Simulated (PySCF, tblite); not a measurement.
# C4H6B2Cl3N: geometry, infrared bands and NMR shifts

Aim: predict the infrared bands and NMR shifts of C4H6B2Cl3N (`ClCC[B@@H-]1[N+]#C[C@@H]1B(Cl)Cl`).

Computed with tblite 0.8.0 and PySCF 2.14.0, with density-fitted response routines of our own, on a single molecule in the gas phase. Atoms are numbered from 0 throughout.

### Step 1. The molecule as given

16 atoms, charge 0, multiplicity 1; geometry from: force field or distance geometry start.

Bonds of the start (Å): Cl0–C1 1.77, C1–C2 1.53, C2–B3 1.62, B3–N4 1.51, N4–C5 1.16, C5–C6 1.42, C6–B7 1.59, B7–Cl8 1.84, B7–Cl9 1.85, C6–B3 1.64, C1–H10 1.12, C1–H11 1.11, C2–H12 1.12, C2–H13 1.11, B3–H14 1.21, C6–H15 1.11.

### Step 2. Optimising the geometry with GFN2-xTB

The job: settings as JSON, then the geometry in Å.

```
{"job": {"kind": "relax", "xc": "GFN2-xTB", "basis": "xTB"}, "charge": 0, "multiplicity": 1}
Cl    -3.304600     0.546700     2.781400
C     -1.962600    -0.360300     2.066200
C     -0.890900     0.595300     1.545100
B      0.351100    -0.193000     0.870800
N      1.429000     0.756300     0.399700
C      1.153900     0.231900    -0.596900
C      0.152900    -0.776500    -0.651200
B     -1.130900    -0.336400    -1.487200
Cl    -1.235500     1.292400    -2.346600
Cl    -2.510500    -1.553400    -1.719100
H     -1.525200    -1.018100     2.862100
H     -2.356500    -1.005900     1.259800
H     -1.360400     1.291200     0.811200
H     -0.507900     1.211300     2.380300
H      0.801200    -1.012500     1.632700
H      0.578100    -1.781800    -0.837900
```

On the command line:

```bash
OMP_NUM_THREADS=1 python probes_run.py task.json out
```

The driver reads the jobs from task.json and runs them one after another.

The log of the run:

```text
step      E/eV     max force
  0    -832.92149    6.332
  1    -833.23407    6.924
  2    -833.76247    2.629
  3    -833.96563    2.109
  4    -834.01904    0.581
  5    -834.04105    0.501
  6    -834.06265    0.572
  7    -834.07799    0.411
  8    -834.09254    0.332
  9    -834.10345    0.377
 10    -834.12023    0.445
 11    -834.14799    0.705
 12    -834.17651    0.768
 13    -834.23796    0.967
 14    -834.27033    0.599
 15    -834.28098    2.922
 16    -834.33196    0.603
 17    -834.36578    0.483
 18    -834.42014    2.161
 19    -834.44408    0.474
 20    -834.45788    0.437
 21    -834.47710    0.994
 22    -834.49268    0.341
 23    -834.51526    0.641
 24    -834.53984    0.526
 25    -834.56055    0.396
 26    -834.58202    0.355
 27    -834.60513    0.382
 28    -834.62069    0.353
 29    -834.62426    1.071
 30    -834.63318    0.173
 31    -834.63657    0.157
 32    -834.64401    0.165
 33    -834.64782    0.171
 34    -834.65197    0.160
 35    -834.65387    0.110
 36    -834.65498    0.072
 37    -834.65577    0.066
 38    -834.65632    0.055
 39    -834.65664    0.045
 40    -834.65691    0.034
 41    -834.65716    0.030
 42    -834.65736    0.030
 43    -834.65751    0.032
 44    -834.65767    0.037
 45    -834.65788    0.045
 46    -834.65816    0.044
 47    -834.65845    0.045
 48    -834.65873    0.049
 49    -834.65900    0.040
 50    -834.65923    0.040
 51    -834.65939    0.032
 52    -834.65950    0.031
 53    -834.65961    0.024
 54    -834.65978    0.033
 55    -834.65999    0.035
 56    -834.66017    0.027
 57    -834.66029    0.028
 58    -834.66040    0.029
 59    -834.66054    0.043
 60    -834.66074    0.052
 61    -834.66099    0.048
 62    -834.66128    0.056
 63    -834.66165    0.063
 64    -834.66219    0.070
 65    -834.66292    0.100
 66    -834.66378    0.095
 67    -834.66472    0.144
 68    -834.66585    0.194
 69    -834.66748    0.215
 70    -834.66993    0.257
 71    -834.67074    0.256
 72    -834.67424    0.185
 73    -834.67690    0.158
 74    -834.68022    0.152
 75    -834.68271    0.201
 76    -834.68598    0.326
 77    -834.69116    0.234
 78    -834.69515    0.170
 79    -834.69813    0.122
 80    -834.70003    0.178
 81    -834.70363    0.151
 82    -834.70658    0.172
 83    -834.70880    0.168
 84    -834.71118    0.223
 85    -834.71456    0.237
 86    -834.71785    0.172
 87    -834.72129    0.421
 88    -834.72594    0.207
 89    -834.73106    0.202
 90    -834.73469    0.254
 91    -834.73993    0.188
 92    -834.74687    0.197
 93    -834.75085    0.188
 94    -834.75404    0.376
 95    -834.75663    0.233
 96    -834.75815    0.063
 97    -834.75887    0.069
 98    -834.75949    0.055
 99    -834.76008    0.069
100    -834.76077    0.062
101    -834.76145    0.056
102    -834.76220    0.057
103    -834.76289    0.063
104    -834.76363    0.061
105    -834.76451    0.061
106    -834.76551    0.069
107    -834.76651    0.067
108    -834.76751    0.114
109    -834.76860    0.120
110    -834.76968    0.097
111    -834.77042    0.041
112    -834.77077    0.062
113    -834.77099    0.076
114    -834.77117    0.051
115    -834.77132    0.028
116    -834.77146    0.028
117    -834.77160    0.030
118    -834.77177    0.039
119    -834.77199    0.034
120    -834.77230    0.046
121    -834.77273    0.048
122    -834.77328    0.045
123    -834.77386    0.048
124    -834.77432    0.047
125    -834.77466    0.068
126    -834.77502    0.076
127    -834.77542    0.058
128    -834.77575    0.044
129    -834.77597    0.028
130    -834.77608    0.022
131    -834.77617    0.020
132    -834.77630    0.024
133    -834.77648    0.032
134    -834.77670    0.032
135    -834.77695    0.037
136    -834.77722    0.041
137    -834.77748    0.037
138    -834.77774    0.040
139    -834.77806    0.043
140    -834.77846    0.043
141    -834.77902    0.060
142    -834.77975    0.080
143    -834.78066    0.081
144    -834.78152    0.064
145    -834.78231    0.066
146    -834.78273    0.045
147    -834.78297    0.021
148    -834.78304    0.017
149    -834.78310    0.022
150    -834.78316    0.032
151    -834.78324    0.016
152    -834.78330    0.018
153    -834.78336    0.028
154    -834.78340    0.034
155    -834.78344    0.032
156    -834.78349    0.020
157    -834.78354    0.016
158    -834.78360    0.018
159    -834.78368    0.027
160    -834.78376    0.024
161    -834.78384    0.022
162    -834.78394    0.021
163    -834.78404    0.020
164    -834.78417    0.021
165    -834.78433    0.023
166    -834.78452    0.029
167    -834.78469    0.031
168    -834.78484    0.036
169    -834.78497    0.030
170    -834.78518    0.025
171    -834.78532    0.037
172    -834.78544    0.025
173    -834.78550    0.018
174    -834.78555    0.014
175    -834.78558    0.012
176    -834.78561    0.012
177    -834.78562    0.010
```

The steps of the relaxation: (not every step is listed)

| step | energy from step 0 (eV) | largest force (eV/Å) |
| --- | --- | --- |
| 0 | 0.0000 | 6.3325 |
| 1 | -0.3126 | 6.9243 |
| 2 | -0.8410 | 2.6288 |
| 3 | -1.0441 | 2.1090 |
| 4 | -1.0976 | 0.5810 |
| 5 | -1.1196 | 0.5011 |
| 6 | -1.1412 | 0.5718 |
| 7 | -1.1565 | 0.4110 |
| 8 | -1.1711 | 0.3318 |
| 24 | -1.6184 | 0.5259 |
| 40 | -1.7354 | 0.0337 |
| 56 | -1.7387 | 0.0267 |
| 72 | -1.7528 | 0.1854 |
| 88 | -1.8045 | 0.2070 |
| 104 | -1.8421 | 0.0607 |
| 120 | -1.8508 | 0.0460 |
| 136 | -1.8557 | 0.0407 |
| 152 | -1.8618 | 0.0182 |
| 168 | -1.8634 | 0.0357 |
| 172 | -1.8640 | 0.0248 |
| 173 | -1.8640 | 0.0177 |
| 174 | -1.8641 | 0.0143 |
| 175 | -1.8641 | 0.0124 |
| 176 | -1.8641 | 0.0117 |
| 177 | -1.8641 | 0.0096 |

Close pairs (by a distance rule), those that changed most:

| bond | before (Å) | after (Å) | change (Å) |
| --- | --- | --- | --- |
| B3–N4 | 1.512 | 3.516 | +2.004 |
| B3–C5 | 1.726 | 2.524 | +0.798 |
| B7–Cl9 | 1.854 | 1.715 | -0.139 |
| B7–Cl8 | 1.845 | 1.713 | -0.132 |
| C2–B3 | 1.618 | 1.567 | -0.051 |
| B3–C6 | 1.642 | 1.597 | -0.045 |
| B3–H14 | 1.206 | 1.169 | -0.037 |
| C1–H10 | 1.121 | 1.089 | -0.032 |

The final coordinates are the input of the step that follows.

### Step 3. Vibrational analysis with GFN2-xTB

The job: settings as JSON, then the geometry in Å.

```
{"job": {"kind": "ir", "xc": "GFN2-xTB", "basis": "xTB"}, "charge": 0, "multiplicity": 1}
Cl    -2.580402     1.378478     3.607351
C     -2.122524    -0.049820     2.628440
C     -1.088940     0.321032     1.574168
B     -0.551626    -0.870323     0.709959
N      1.552487     1.718576    -0.400526
C      1.017762     0.711102    -0.477066
C      0.367897    -0.570659    -0.561275
B     -0.569058    -0.665618    -1.860046
Cl    -1.486233     0.687389    -2.371451
Cl    -0.698745    -2.147011    -2.713979
H     -1.734994    -0.792109     3.325115
H     -3.041120    -0.418280     2.173302
H     -1.493828     1.113274     0.936270
H     -0.235092     0.794962     2.073688
H     -0.801077    -1.986564     0.952638
H      1.146938    -1.337070    -0.626221
```

The log of the run:

```text
mode    cm-1     km/mol
  1      16.8      0.09
  2      23.9      0.77
  3      44.8      0.16
  4      72.9      2.27
  5      92.1      4.93
  6      99.8      1.21
  7     155.3      3.10
  8     164.1      4.27
  9     229.0      5.14
 10     270.6      4.44
 11     305.3      2.91
 12     355.7      0.89
 13     419.2      6.34
 14     440.9      1.40
 15     522.5      5.63
 16     583.5      6.65
 17     593.7      4.15
 18     722.1      8.04
 19     747.3     39.45
 20     769.2    105.60
 21     822.5     19.27
 22     888.9     11.65
 23     947.2    335.56
 24     964.0     54.94
 25    1026.7    190.71
 26    1041.7     29.11
 27    1058.1     11.28
 28    1087.3     15.41
 29    1123.4     64.75
 30    1221.2     42.56
 31    1222.2     32.91
 32    1232.9      4.99
 33    1295.5    180.38
 34    1428.9     19.38
 35    1443.6      1.19
 36    2403.4    218.37
 37    2658.9     65.91
 38    2924.2      1.58
 39    2936.5     11.22
 40    2963.0      6.05
 41    2988.5      5.17
 42    2990.8      6.50
```

Which atoms move in the most intense modes:

| cm⁻¹ | km/mol | atoms |
| --- | --- | --- |
| 769 | 105.6 | B7 51 % |
| 947 | 335.6 | B7 48 %, C6 34 % |
| 964 | 54.9 | H14 35 %, C2 26 %, B3 16 % |
| 1027 | 190.7 | H15 47 %, C6 17 %, H14 15 % |
| 1123 | 64.8 | B3 33 %, H14 15 %, H12 14 %, H13 11 % |
| 1296 | 180.4 | H12 29 %, C2 26 %, H13 16 %, H10 11 % |
| 2403 | 218.4 | C5 60 %, N4 39 % |
| 2659 | 65.9 | H14 92 % |

The optimised geometry no longer has the bonds of the starting formula, so what follows describes that rearranged structure.

### Step 4. Shielding tensors: PBE0/pcSseg-1

Same as in step 3 but for these lines:

```diff
@@ -1,2 +1,2 @@
-{"job": {"kind": "ir", "xc": "GFN2-xTB", "basis": "xTB"}, "charge": 0, "multiplicity": 1}
+{"job": {"kind": "nmr", "xc": "PBE0", "basis": "pcSseg-1"}, "charge": 0, "multiplicity": 1}
 Cl    -2.580402     1.378478     3.607351
```

With the program's defaults for keys left out, this is: GIAO PBE0/pcSseg-1 NMR shielding, non-relativistic, gas phase.

The log of the run:

```text
coarse grid: 16176 points
cycle   1  E = -1640.1639663482  dE =  1.277e+00  |g| = 5.494e-01  |ddm| = 3.783e+00
cycle   2  E = -1639.9924868091  dE =  1.715e-01  |g| = 1.045e+00  |ddm| = 1.497e+00
cycle   3  E = -1640.2381539693  dE = -2.457e-01  |g| = 1.765e-01  |ddm| = 9.875e-01
cycle   4  E = -1640.2447238876  dE = -6.570e-03  |g| = 5.174e-02  |ddm| = 1.624e-01
cycle   5  E = -1640.2452629977  dE = -5.391e-04  |g| = 1.505e-02  |ddm| = 5.068e-02
cycle   6  E = -1640.2453205348  dE = -5.754e-05  |g| = 3.215e-03  |ddm| = 1.669e-02
cycle   7  E = -1640.2453229294  dE = -2.395e-06  |g| = 1.098e-03  |ddm| = 3.925e-03
final grid: 145712 points
cycle   8  E = -1640.2956392906  dE = -4.932e-05  |g| = 8.059e-03  |ddm| = 2.872e-02
cycle   9  E = -1640.2956340998  dE =  5.191e-06  |g| = 8.830e-03  |ddm| = 1.479e-02
cycle  10  E = -1640.2956537805  dE = -1.968e-05  |g| = 1.697e-03  |ddm| = 8.795e-03
cycle  11  E = -1640.2956542394  dE = -4.589e-07  |g| = 8.308e-04  |ddm| = 1.928e-03
cycle  12  E = -1640.2956543804  dE = -1.411e-07  |g| = 1.499e-04  |ddm| = 6.291e-04
cycle  13  E = -1640.2956543854  dE = -4.941e-09  |g| = 3.547e-05  |ddm| = 1.481e-04
cycle  14  E = -1640.2956543857  dE = -2.970e-10  |g| = 7.926e-06  |ddm| = 3.402e-05
converged SCF energy = -1640.2956543857

GIAO shielding tensors (ppm)
atom      isotropic    diamagn.    paramagn.     s11        s22        s33       span
  0 Cl     824.787    1143.024    -318.238    616.956    778.170   1079.233    462.277
  1 C      137.370     241.068    -103.698    102.495    135.267    174.347     71.852
  2 C      144.250     254.354    -110.104    116.234    145.004    171.512     55.278
  3 B       14.191     190.386    -176.195    -60.147    -15.699    118.418    178.565
  4 N      -37.470     341.813    -379.283   -207.062   -184.664    279.316    486.377
  5 C       64.989     262.148    -197.159    -48.647    -46.526    290.139    338.786
  6 C      141.936     259.441    -117.505     95.325    148.933    181.551     86.226
  7 B       42.662     189.434    -146.771     15.188     25.719     87.080     71.891
  8 Cl     632.603    1147.879    -515.276    318.523    665.580    913.707    595.184
  9 Cl     635.685    1146.575    -510.890    348.398    689.598    869.059    520.661
 10 H       27.693      26.444       1.249     21.368     27.729     33.981     12.613
 11 H       27.943      26.681       1.262     22.076     28.214     33.537     11.461
 12 H       29.042      32.794      -3.752     23.882     28.594     34.649     10.767
 13 H       29.355      32.002      -2.647     23.624     31.235     33.205      9.581
 14 H       24.293      30.494      -6.201     17.913     26.114     28.851     10.937
 15 H       27.829      31.180      -3.352     23.325     29.159     31.002      7.677
```

Run time: 92 s. Hardware: 1 thread of Arm Neoverse N1, shared host; peak memory 0.92 GiB.

The references, computed at this level on geometries of the same kind, shield at (ppm): 1H TMS 31.72, 13C TMS 186.9, 15N NH3 267.7, 11B BF3·OEt2 100.1, 35Cl HCl 950. Their shielding less the atom's gives the shift. The references are single molecules in the gas phase, so shifts against H2O, NH3, PH3, H3PO4 or CFCl3 are not on the usual liquid scales and can be off by tens of ppm. Each atom is listed at this fixed geometry, with no averaging over motion; a spectrum would average atoms that exchange fast.

| atoms | σ (ppm) | δ (ppm) |
| --- | --- | --- |
| C5 | 65.0 | 121.9 |
| C1 | 137.4 | 49.6 |
| C6 | 141.9 | 45.0 |
| C2 | 144.2 | 42.7 |
| H14 | 24.29 | 7.42 |
| H10 | 27.69 | 4.02 |
| H15 | 27.83 | 3.89 |
| H11 | 27.94 | 3.77 |
| H12 | 29.04 | 2.68 |
| H13 | 29.35 | 2.36 |
| Cl8 | 633 | 317 |
| Cl9 | 636 | 314 |
| Cl0 | 825 | 125 |
| B3 | 14.2 | 85.9 |
| B7 | 42.7 | 57.4 |
| N4 | -37.5 | 305.2 |

Charges from the same density, by scheme (e):

| atoms | Mulliken | IAO | Hirshfeld | ESP fit |
| --- | --- | --- | --- | --- |
| Cl0 | -0.16 | -0.12 | -0.08 | -0.15 |
| C1 | -0.19 | -0.22 | -0.03 | -0.39 |
| C2 | -0.48 | -0.41 | -0.15 | 0.29 |
| B3 | 0.40 | 0.23 | 0.20 | 0.09 |
| N4 | -0.23 | -0.25 | -0.23 | -0.48 |
| C5 | 0.09 | 0.14 | 0.07 | 0.28 |
| C6 | -0.62 | -0.43 | -0.14 | 0.13 |
| B7 | 0.47 | 0.16 | 0.18 | 0.09 |
| Cl8 | -0.11 | 0.00 | -0.01 | -0.04 |
| Cl9 | -0.14 | -0.01 | -0.03 | -0.07 |

Mayer bond orders: Cl0–C1 0.99, C1–C2 1.02, C2–B3 1.03, B3–N4 0.02, N4–C5 3.05, C5–C6 1.04, C6–B7 0.92, B7–Cl8 1.24, B7–Cl9 1.21, C6–B3 0.87.


### Step 5. Summary of results

```
                                   quantity                                   value
  strongest single infrared mode (GFN2-xTB)                    947 cm⁻¹, 336 km/mol
               zero-point energy (GFN2-xTB)                           61.9 kcal/mol
     13C shifts against TMS (PBE0/pcSseg-1)             121.9, 49.6, 45.0, 42.7 ppm
      1H shifts against TMS (PBE0/pcSseg-1)  7.42, 4.02, 3.89, 3.77, 2.68, 2.36 ppm
    35Cl shifts against HCl (PBE0/pcSseg-1)                       317, 314, 125 ppm
11B shifts against BF3·OEt2 (PBE0/pcSseg-1)                          85.9, 57.4 ppm
     15N shifts against NH3 (PBE0/pcSseg-1)                               305.2 ppm
```

Relaxing lowered the energy by 1.864 eV in 177 steps; the close pair that moved most is B3–N4, from 1.512 to 3.516 Å. No mode is imaginary among the 42: a minimum at this level. The strongest single mode, at 947 cm⁻¹, moves mainly B7 and C6. Unscaled tight-binding wavenumbers are off by several per cent, some by more. Its intensities can rank the bands wrongly. The structure rearranged or came apart on optimisation; the results belong to the end geometry, not to the formula as drawn. Shifts at one fixed geometry are not the observed spectrum, which averages over the motion. At PBE0/pcSseg-1: The largest span, 595 ppm, is at Cl8, where the paramagnetic term is -515 ppm.
